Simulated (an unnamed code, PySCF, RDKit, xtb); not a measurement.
**C3H7F2In: which of the isomers drawn lies lowest?**

Which of a sample of isomers of C3H7F2In is the most stable in the gas at 298.15 K, and what are its properties? The sample is small against all isomers, and the most stable one of this formula need not be in it. One structure proposed beforehand is put among the starts (marked given), to see whether the search confirms or beats it.

The funnel: GFN2-xTB relaxations, single points with a density functional, relaxations at PBE0-D4/def2-SVP, harmonic vibrations (at GFN2-xTB), and a last energy at a higher level. All values are calculated.

2 further runs of the same task are left out: 2 set aside as unsound or not needed.

## Step 1: Candidates

Isomers were drawn by moving bonds and hydrogen atoms under normal valences; this is a sample, not all of them. O–O, O–halogen and N–halogen bonds and N–N–N chains are not drawn. That gives 12 candidates. 11 further drawn patterns joined in a later round (c615, c888, c389, c247, c267, c046, c620, c681 and others).

```tsv
label	SMILES	spin
c013	C[C](C)(F)[InH][F]	singlet
c164	FC[C@H](F)[CH2][InH2]	singlet
c182	C[CH](C)[In]([F])[F]	singlet
c302	C[CH2][In]([F])[CH2]F	singlet
c430	C[C@H](F)[C@H](F)[InH2]	singlet
c431	C[C@H](CF)[InH][F]	singlet
c487	FCC[CH2][InH][F]	singlet
c622	C[C@H](F)[InH][CH2]F	singlet
c629	C[C@](F)([InH2])CF	singlet
c707	[CH3][InH][C@H](F)CF	singlet
c823	C[C@H](F)[C@@H](F)[InH2]	singlet
c960	CC[CH2][In]([F])[F]	singlet
```

Candidates are built by distance geometry, with a force field where one applies, in up to four conformers (letters a to d).

## Step 2: First filter: tight binding

All 65 starts are relaxed the same way. One of them, c013c (drawn by moving bonds, embedded by distance geometry), in full:

start.xyz

```xyz
13
c013c
C     -0.178526    -2.041930     1.054028
C      0.477489    -0.950409     1.828361
C      1.874290    -0.644677     1.354894
F      0.628042    -1.447835     3.172754
F      0.221077     1.759193    -0.229283
In    -0.712918     0.701075     1.405702
H     -0.940870    -1.688616     0.350348
H     -0.735094    -2.652645     1.777137
H      0.557110    -2.696555     0.628902
H      1.993344    -0.993476     0.338542
H      2.601224    -1.115880     2.074598
H      2.010400     0.466225     1.368779
H     -2.333383     0.714584     0.651644
```

Command:

```sh
$ xtb start.xyz --gfn 2 --opt
```

Log (excerpt; [...] marks lines left out):

```text
* xtb version 6.7.1
[...]
          :  # basis functions                  37          :
[...]
          :  # electrons                        36          :
[...]
          :  Hamiltonian                  GFN2-xTB          :
[...]
          :  net charge                          0          :
          :  unpaired electrons                  0          :
[...]
   *** convergence criteria satisfied after 14 iterations ***
[...]
   *** GEOMETRY OPTIMIZATION CONVERGED AFTER 28 ITERATIONS ***
[...]
   *** convergence criteria satisfied after 3 iterations ***
[...]
         ::                     SUMMARY                     ::
         :::::::::::::::::::::::::::::::::::::::::::::::::::::
         :: total energy             -20.702177106257 Eh    ::
         :: gradient norm              0.000493673122 Eh/a0 ::
         :: HOMO-LUMO gap              2.805205770763 eV    ::
         ::.................................................::
         :: SCC energy               -20.846267906055 Eh    ::
         :: -> isotropic ES            0.049598424410 Eh    ::
         :: -> anisotropic ES          0.000213113891 Eh    ::
         :: -> anisotropic XC          0.001876816483 Eh    ::
         :: -> dispersion             -0.007061689813 Eh    ::
         :: repulsion energy           0.144090799798 Eh    ::
         :: add. restraining           0.000000000000 Eh    ::
         :: total charge               0.000000000000 e     ::
         :::::::::::::::::::::::::::::::::::::::::::::::::::::
[...]
        18        2.0000           -0.3961620             -10.7801 (HOMO)
        19                         -0.2930726              -7.9749 (LUMO)
[...]
          | TOTAL ENERGY              -20.702177106257 Eh   |
          | GRADIENT NORM               0.000493673122 Eh/α |
          | HOMO-LUMO GAP               2.805205770763 eV   |
           -------------------------------------------------
[...]
```

## Step 3: The minima found

65 of the 65 relaxations converged; the search merged 13 into others by its test of bonds and energy. 52 distinct structures remain, the lowest 22 here:

```tsv
label	start	SMILES after	spin	energy (kcal/mol)
c182d	drawn	C[CH](C)[In]([F])[F]	singlet	0.0
c182a	given	C[CH](C)[In]([F])[F]	singlet	0.0
c182c	drawn	C[CH](C)[In]([F])[F]	singlet	0.0
c182b	drawn	C[CH](C)[In]([F])[F]	singlet	0.0
c960a	drawn	CC[CH2][In]([F])[F]	singlet	0.6
c960d	drawn	CC[CH2][In]([F])[F]	singlet	2.6
c389a	drawn	CC(F)[CH2][InH][F]	singlet	28.8
c487c	drawn	FCC[CH2][InH][F]	singlet	29.8
c013c	drawn	C[C](C)(F)[InH][F]	singlet	31.9
c013b	drawn	C[C](C)(F)[InH][F]	singlet	32.0
c013d	drawn	C[C](C)(F)[InH][F]	singlet	32.1
c487a	drawn	FCC[CH2][InH][F]	singlet	32.7
c431b	drawn	C[C@H](CF)[InH][F]	singlet	33.3
c888b	drawn	CC[CH](F)[InH][F]	singlet	34.7
c888a	drawn	CC[CH](F)[InH][F]	singlet	34.7
c046a	drawn	[CH3][In]([F])[CH2]CF	singlet	37.3
c487b	drawn	FCC[CH2][InH][F]	singlet	38.7
c431a	drawn	C[C@H](CF)[InH][F]	singlet	38.7
c487d	drawn	FCC[CH2][InH][F]	singlet	38.7
c431c	drawn	C[C@H](CF)[InH][F]	singlet	38.7
c267a	drawn	C[CH](F)[In]([CH3])[F]	singlet	39.0
c431d	drawn	C[C@H](CF)[InH][F]	singlet	40.3
```

## Step 4: Second filter: single points

A choice of the minima (the low ones first, few conformers of a pattern, up to a cap) and the lowest that fell apart get a single point at r2SCAN-D4/def2-SVP on the tight-binding geometry, and one at HF/STO-3G for comparison. Some singlets are also tried as triplets at the same geometry (label ending in t). Within 30 kcal/mol but not screened, among others: c182c, c182b. The first, c182a:

input.yaml

```yaml
crystal:
  periodic: [false, false, false]
  atoms:
    - {symbol: C, position_ang: [-0.718270, -0.367030, 1.273330]}
    - {symbol: C, position_ang: [0.401200, 0.046740, 0.363420]}
    - {symbol: C, position_ang: [1.055190, -1.053510, -0.417570]}
    - {symbol: F, position_ang: [-0.270050, 1.592290, -3.175490]}
    - {symbol: F, position_ang: [-1.773170, 2.981280, -0.468600]}
    - {symbol: In, position_ang: [-0.519470, 1.561570, -1.169360]}
    - {symbol: H, position_ang: [-0.307390, -0.939970, 2.107860]}
    - {symbol: H, position_ang: [-1.443630, -0.991730, 0.752390]}
    - {symbol: H, position_ang: [-1.230200, 0.504020, 1.682960]}
    - {symbol: H, position_ang: [1.122070, 0.685560, 0.869140]}
    - {symbol: H, position_ang: [0.319550, -1.644750, -0.961920]}
    - {symbol: H, position_ang: [1.583100, -1.716390, 0.272020]}
    - {symbol: H, position_ang: [1.781080, -0.658070, -1.128180]}
basis:
  gaussian:
    orbitals: def2-SVP
hamiltonian:
  xc: r2scan
  dispersion: d4
scf:
  lower_state_search: "off"
output:
  orbitals: {seedname: orbitals}
```

Command:

```sh
$ dft run input.yaml --threads 2 --pin off --max-ram 6090MiB --events-out events.jsonl --progress --plain --runs-dir runs
```

Log (excerpt; [...] marks lines left out):

```text
Warning: RAYON_NUM_THREADS=2 ignored (pool sized by the plan → 2); use --threads N
Functional definition: r2SCAN
  name "r2SCAN"
[...]
1492 factors; their error is unknown
[...]
mean field -13824.89530634 eV, -508.0555316575 hartree, gradient 5.4e-6 eV, S^2 0.000000; 0 other end points of the search recorded, 0 dependent functions left out
reference -13824.89532410 eV, -508.0555323099 hartree; 32, 32 occupied and 99, 99 virtual orbitals, 1492 factors
Total energy: -13824.96059329 eV, -508.0579309086 hartree
Checks for a lower state left out: stability, starts, cluster_reference, orbital_swaps, neighbouring_geometries, increment
```

Run time: 3.3 s. Hardware: 2 threads of Arm Neoverse V1, shared host; peak memory 0.17 GiB.

Relative energies in kcal/mol, each column from its lowest structure that stays in one piece:

```tsv
label	SMILES	spin	GFN2-xTB	HF/STO-3G	r2SCAN-D4/def2-SVP
c960a	CC[CH2][In]([F])[F]	singlet	0.6	4.5	0.0
c960d	CC[CH2][In]([F])[F]	singlet	2.6	4.2	1.6
c182a	C[CH](C)[In]([F])[F]	singlet	0.0	14.7	4.1
c182d	C[CH](C)[In]([F])[F]	singlet	0.0	16.4	4.4
c389a	CC(F)[CH2][InH][F]	singlet	28.8	2.2	21.3
c487c	FCC[CH2][InH][F]	singlet	29.8	0.0	22.9
c622a	[CH3][CH2][F].[F][CH2][In] ‡	singlet	46.8	67.2	59.6
c182at	C[CH](C)[In]([F])[F]	triplet	–	–	76.4
c960at	CC[CH2][In]([F])[F]	triplet	–	–	88.2
```

‡ marks the bonded skeleton alone, with all bonds drawn single: no Lewis structure was assigned that passes a check against the bond lengths.

## Step 5: A second relaxation of flagged starts

The search flagged some starts as rearranged, broken or without a Lewis structure after GFN2-xTB; these are relaxed at r2SCAN-D4/def2-SVP instead (label ending in r). The first, c622ar:

input.yaml

```yaml
crystal:
  periodic: [false, false, false]
  atoms:
    - symbol: C
      position_ang: [2.219411, -1.041830, 1.706536]
    - symbol: C
      position_ang: [1.255221, -1.683885, 0.736660]
    - symbol: C
      position_ang: [-0.091534, 1.199891, 0.051132]
    - symbol: F
      position_ang: [1.856531, -1.908951, -0.487546]
    - symbol: F
      position_ang: [0.162711, 1.768070, 1.272374]
    - symbol: In
      position_ang: [0.538503, 0.325548, 1.462460]
    - symbol: H
      position_ang: [1.724598, -0.888961, 2.671761]
    - symbol: H
      position_ang: [2.592451, -0.115592, 1.355651]
    - symbol: H
      position_ang: [3.085986, -1.706020, 1.863995]
    - symbol: H
      position_ang: [0.892878, -2.695889, 1.142199]
    - symbol: H
      position_ang: [-0.982235, -0.863317, 0.335548]
    - symbol: H
      position_ang: [0.845533, 1.196431, -0.527520]
    - symbol: H
      position_ang: [-0.801919, 1.836547, -0.469280]
basis:
  gaussian:
    orbitals: def2-SVP
magnetization:
  spin_polarized: false
hamiltonian:
  xc: {name: r2SCAN}
  dispersion: d4
scf:
  lower_state_search: "off"
relax:
  f_tol: 0.01
output:
  orbitals: {seedname: orbitals}
```

Command:

```sh
$ dft run input.yaml --threads 2 --pin off --max-ram 6090MiB --events-out events.jsonl --progress --plain --runs-dir runs
```

Log (excerpt; [...] marks lines left out):

```text
Warning: RAYON_NUM_THREADS=2 ignored (pool sized by the plan → 2); use --threads N
[...]
[... 2 set-up lines as earlier in the session ...]
[...]
1492 factors; their error is unknown
[...]
mean field -13802.92883399 eV, -507.2482786879 hartree, gradient 3.2e-6 eV, S^2 0.000000; 0 other end points of the search recorded, 0 dependent functions left out
[...]
reference -13802.92884950 eV, -507.2482792581 hartree; 32, 32 occupied and 99, 99 virtual orbitals, 1492 factors
[...]
Atom 9 at     1.071748    -2.719514     1.590987 Å, force     0.001756    -0.001389     0.000890 eV/Å
Atom 10 at    -1.919186    -1.262675    -0.012302 Å, force    -0.000086     0.000000     0.000869 eV/Å
Atom 11 at     0.268369     1.707692    -1.023166 Å, force    -0.000470    -0.000376     0.003677 eV/Å
Atom 12 at    -0.710939     2.229251     0.368064 Å, force     0.001847    -0.000212    -0.000080 eV/Å
Dipole moment:    -0.298758     0.018427     0.202744 e Å
Checks for a lower state left out: stability, starts, cluster_reference, orbital_swaps, neighbouring_geometries, increment
```

Run time: 2 min. Hardware: 2 threads of Arm Neoverse V1, shared host; peak memory 0.18 GiB.

Energies at r2SCAN-D4/def2-SVP after that relaxation, from the lowest structure of the screen (which was not relaxed at this level):

```tsv
label	SMILES	spin	energy (kcal/mol)
c622ar	C[C@H](F)[InH][CH2]F	singlet	72.2
```

## Step 6: Refinement at PBE0-D4/def2-SVP

4 candidates are relaxed at PBE0-D4/def2-SVP (chosen among the lowest in one piece). The first, c182a:

input.yaml

```yaml
crystal:
  periodic: [false, false, false]
  atoms:
    - {symbol: C, position_ang: [-0.718270, -0.367030, 1.273330]}
    - {symbol: C, position_ang: [0.401200, 0.046740, 0.363420]}
    - {symbol: C, position_ang: [1.055190, -1.053510, -0.417570]}
    - {symbol: F, position_ang: [-0.270050, 1.592290, -3.175490]}
    - {symbol: F, position_ang: [-1.773170, 2.981280, -0.468600]}
    - {symbol: In, position_ang: [-0.519470, 1.561570, -1.169360]}
    - {symbol: H, position_ang: [-0.307390, -0.939970, 2.107860]}
    - {symbol: H, position_ang: [-1.443630, -0.991730, 0.752390]}
    - {symbol: H, position_ang: [-1.230200, 0.504020, 1.682960]}
    - {symbol: H, position_ang: [1.122070, 0.685560, 0.869140]}
    - {symbol: H, position_ang: [0.319550, -1.644750, -0.961920]}
    - {symbol: H, position_ang: [1.583100, -1.716390, 0.272020]}
    - {symbol: H, position_ang: [1.781080, -0.658070, -1.128180]}
basis:
  gaussian: {orbitals: def2-SVP}
hamiltonian: {xc: pbe0, dispersion: d4}
relax: {f_tol: 0.006}
scf: {lower_state_search: "off"}
total_charge: 0
```

Command:

```sh
$ dft run input.yaml --threads 2 --pin off --max-ram 6090MiB --events-out events.jsonl --progress --plain --runs-dir runs
```

Log (excerpt; [...] marks lines left out):

```text
Warning: RAYON_NUM_THREADS=2 ignored (pool sized by the plan → 2); use --threads N
[...]
Functional definition: PBE0
  name "PBE0"
[...]
1529 factors; integrals over basis functions are off by at most 2.1e-4 eV
[...]
mean field -13818.14814500 eV, -507.8075780516 hartree, gradient 5.0e-6 eV, S^2 0.000000; 0 other end points of the search recorded, 0 dependent functions left out
[...]
Atom 9 at     1.125390     0.709448     0.768099 Å, force     0.000027    -0.000067     0.000060 eV/Å
Atom 10 at     0.254157    -1.677698    -0.989418 Å, force    -0.000004     0.000037    -0.000013 eV/Å
Atom 11 at     1.505895    -1.724320     0.264982 Å, force     0.000047    -0.000073    -0.000081 eV/Å
Atom 12 at     1.743474    -0.729401    -1.189905 Å, force    -0.000067     0.000032     0.000030 eV/Å
Dipole moment:     0.397281    -0.703314     0.660789 e Å
Checks for a lower state left out: stability, starts, cluster_reference, orbital_swaps, neighbouring_geometries, increment
```

Run time: 77 s. Hardware: 2 threads of Arm Neoverse V1, shared host; peak memory 0.34 GiB.

Energy change by step (eV): 0.0000, -0.1937, -0.2489, -0.2526, -0.2533, -0.2542, -0.2547, -0.2551, -0.2553, -0.2555, -0.2557, -0.2560, -0.2561, -0.2562, -0.2563, -0.2563, -0.2563, -0.2563, -0.2563, -0.2563.

After the run. Bond lengths: C1–C2 1.522 Å, C2–C3 1.522 Å, C2–In6 2.169 Å, F4–In6 1.961 Å, F5–In6 1.961 Å, C1–H7 1.105 Å, C1–H8 1.102 Å, C1–H9 1.100 Å, C2–H10 1.104 Å, C3–H11 1.102 Å, C3–H12 1.105 Å, C3–H13 1.100 Å. Some angles: C1–C2–C3 113.6°, C1–C2–In6 111.0°, C3–C2–In6 111.0°, C2–In6–F4 126.2°, C2–In6–F5 126.1°, F4–In6–F5 107.7°, C1–C2–H10 109.4°, C3–C2–H10 109.4°, In6–C2–H10 101.8°, C2–C1–H7 109.9°.

## Step 7: After refinement

```tsv
label	spin	r2SCAN-D4/def2-SVP (kcal/mol)	PBE0-D4/def2-SVP, relaxed (kcal/mol)	time
c960a	singlet	0.0	0.0	98 s
c960d	singlet	1.6	1.8	35 s
c182a	singlet	4.1	2.8	77 s
c182d	singlet	4.4	3.0	35 s
```

c960a: Bond lengths: C1–C2 1.521 Å, C2–C3 1.523 Å, C3–In6 2.151 Å, F4–In6 1.956 Å, F5–In6 1.967 Å, C1–H7 1.102 Å, C1–H8 1.104 Å, C1–H9 1.100 Å, C2–H10 1.103 Å, C2–H11 1.105 Å, C3–H12 1.103 Å, C3–H13 1.100 Å. Some angles: C1–C2–C3 113.9°, C2–C3–In6 112.4°, C3–In6–F4 129.9°, C3–In6–F5 122.5°, F4–In6–F5 107.6°, C1–C2–H10 109.5°, C1–C2–H11 109.7°, C3–C2–H10 109.8°, C3–C2–H11 108.0°, C2–C1–H7 111.3°.

c960d: Bond lengths: C1–C2 1.523 Å, C2–C3 1.525 Å, C3–In6 2.145 Å, F4–In6 1.959 Å, F5–In6 1.958 Å, C1–H7 1.102 Å, C1–H8 1.101 Å, C1–H9 1.102 Å, C2–H10 1.103 Å, C2–H11 1.103 Å, C3–H12 1.102 Å, C3–H13 1.103 Å. Some angles: C1–C2–C3 112.1°, C2–C3–In6 114.3°, C3–In6–F4 125.2°, C3–In6–F5 127.2°, F4–In6–F5 107.6°, C1–C2–H10 109.5°, C1–C2–H11 109.4°, C3–C2–H10 110.1°, C3–C2–H11 110.0°, C2–C1–H7 111.2°.

c182a: Bond lengths: C1–C2 1.522 Å, C2–C3 1.522 Å, C2–In6 2.169 Å, F4–In6 1.961 Å, F5–In6 1.961 Å, C1–H7 1.105 Å, C1–H8 1.102 Å, C1–H9 1.100 Å, C2–H10 1.104 Å, C3–H11 1.102 Å, C3–H12 1.105 Å, C3–H13 1.100 Å. Some angles: C1–C2–C3 113.6°, C1–C2–In6 111.0°, C3–C2–In6 111.0°, C2–In6–F4 126.2°, C2–In6–F5 126.1°, F4–In6–F5 107.7°, C1–C2–H10 109.4°, C3–C2–H10 109.4°, In6–C2–H10 101.8°, C2–C1–H7 109.9°.

c182d: Bond lengths: C1–C2 1.522 Å, C2–C3 1.524 Å, C2–In6 2.170 Å, F4–In6 1.962 Å, F5–In6 1.960 Å, C1–H7 1.101 Å, C1–H8 1.105 Å, C1–H9 1.101 Å, C2–H10 1.102 Å, C3–H11 1.101 Å, C3–H12 1.102 Å, C3–H13 1.105 Å. Some angles: C1–C2–C3 113.1°, C1–C2–In6 110.6°, C3–C2–In6 110.0°, C2–In6–F4 125.0°, C2–In6–F5 127.5°, F4–In6–F5 107.5°, C1–C2–H10 110.0°, C3–C2–H10 109.4°, In6–C2–H10 103.3°, C2–C1–H7 112.6°.

## Step 8: Vibrations and thermal terms

The lowest few go on as finalists. In this search the thermal terms come from GFN2-xTB at its own nearest minimum. The first, c182a:

start.xyz

```xyz
13
c182a
C     -0.678631    -0.333184     1.322993
C      0.343699     0.100694     0.281772
C      0.994641    -1.061298    -0.455408
F      0.062958     1.830854    -2.958215
F     -2.007091     2.744579    -0.741232
In    -0.522027     1.519010    -1.112717
H     -0.196732    -0.983008     2.074943
H     -1.501040    -0.914244     0.876377
H     -1.124683     0.518577     1.857728
H      1.125390     0.709448     0.768099
H      0.254157    -1.677698    -0.989418
H      1.505895    -1.724320     0.264982
H      1.743474    -0.729401    -1.189905
```

Command:

```sh
$ xtb start.xyz --gfn 2 --ohess tight
```

Log (excerpt; [...] marks lines left out):

```text
[...]
         ::                     SUMMARY                     ::
         :::::::::::::::::::::::::::::::::::::::::::::::::::::
         :: total energy             -20.753096880589 Eh    ::
         :: gradient norm              0.000164590486 Eh/a0 ::
         :: HOMO-LUMO gap              2.441148449059 eV    ::
         ::.................................................::
         :: SCC energy               -20.907120375982 Eh    ::
         :: -> isotropic ES            0.064910892408 Eh    ::
         :: -> anisotropic ES          0.000726223872 Eh    ::
         :: -> anisotropic XC          0.005662664992 Eh    ::
         :: -> dispersion             -0.006787288401 Eh    ::
         :: repulsion energy           0.154023495393 Eh    ::
         :: add. restraining           0.000000000000 Eh    ::
         :: total charge              -0.000000000000 e     ::
         :::::::::::::::::::::::::::::::::::::::::::::::::::::
[...]
          | TOTAL ENERGY              -20.753096880589 Eh   |
          | TOTAL ENTHALPY            -20.649817319666 Eh   |
          | TOTAL FREE ENERGY         -20.698223666237 Eh   |
          | GRADIENT NORM               0.000164566485 Eh/α |
[...]
```

## Step 9: Thermal terms of the finalists

As xtb prints them, at 298.15 K, with its own treatment of low modes:

```tsv
label	SMILES	spin	lowest mode (cm⁻¹)	zero-point (kcal/mol)	G − E (kcal/mol)
c960a	CC[CH2][In]([F])[F]	singlet	27	58.1	35.1
c960d	CC[CH2][In]([F])[F]	singlet	24	58.2	35.0
c182a	C[CH](C)[In]([F])[F]	singlet	7	57.8	34.4
c182d	C[CH](C)[In]([F])[F]	singlet	11	57.8	34.7
```

## Step 10: The final energy

Single points at CCSD(T)/def2-SVP + MP2/def2-TZVPP - MP2/def2-SVP on the refined geometries decide the order.

c960a, CCSD(T)/def2-SVP:

input.yaml

```yaml
crystal:
  periodic: [false, false, false]
  atoms:
    - {symbol: C, position_ang: [-1.178559, 1.498820, -0.215383]}
    - {symbol: C, position_ang: [-0.651956, 0.706235, 0.971546]}
    - {symbol: C, position_ang: [-0.710933, -0.804002, 0.780999]}
    - {symbol: F, position_ang: [0.651286, -3.245831, -1.675864]}
    - {symbol: F, position_ang: [0.939504, -0.170885, -2.368800]}
    - {symbol: In, position_ang: [0.263552, -1.441150, -1.027793]}
    - {symbol: H, position_ang: [-2.218010, 1.219075, -0.453628]}
    - {symbol: H, position_ang: [-0.562142, 1.324664, -1.114815]}
    - {symbol: H, position_ang: [-1.166939, 2.580136, -0.013538]}
    - {symbol: H, position_ang: [0.384485, 1.014609, 1.189059]}
    - {symbol: H, position_ang: [-1.233620, 0.960108, 1.876403]}
    - {symbol: H, position_ang: [-1.747370, -1.167978, 0.686569]}
    - {symbol: H, position_ang: [-0.244137, -1.362737, 1.606187]}
basis:
  gaussian:
    orbitals: def2-SVP
correlation:
  method: ccsd_t
  frozen_orbitals: {F: 1, C: 1, H: 0, In: 4}
magnetization:
  spin_polarized: false
  initial_magnetization: 0
```

Command:

```sh
$ dft run input.yaml --threads 2 --pin off --max-ram 6090MiB --events-out events.jsonl --progress --plain --runs-dir runs
```

Log (excerpt; [...] marks lines left out):

```text
Warning: RAYON_NUM_THREADS=2 ignored (pool sized by the plan → 2); use --threads N
Functional definition: HF
  name "HF"
[...]
1398 factors; integrals over basis functions are off by at most 1.1e-3 eV
[...]
mean field -13757.10916269 eV, -505.5644368255 hartree, gradient 8.2e-7 eV, S^2 0.000000; 0 other end points of the search recorded, 0 dependent functions left out
9 core orbitals not correlated: weight in the atoms' cores, before any rotation towards them, 1.000 or more for the frozen orbitals, at most 0.000 for the correlated occupied ones
reference -13757.10916269 eV, -505.5644368255 hartree; 23, 23 occupied and 99, 99 virtual orbitals, 1398 factors
second order -24.44207223 eV of doubles, -0.00000000 eV of singles
cycle   1  -24.93448605 eV  change   -4.9e-1 eV  update   1.3e-1
[...]
cycle   9  -25.70434282 eV  change    1.4e-5 eV  update   3.2e-5
perturbative correction -0.63968866 eV, -0.0235081246 hartree
Total energy: -13783.45319417 eV, -506.5325621256 hartree
```

It took 49 s on 2 threads of Arm Neoverse V1, shared host; peak memory 1.1 GiB.

(Continued in part 2 of 2.)
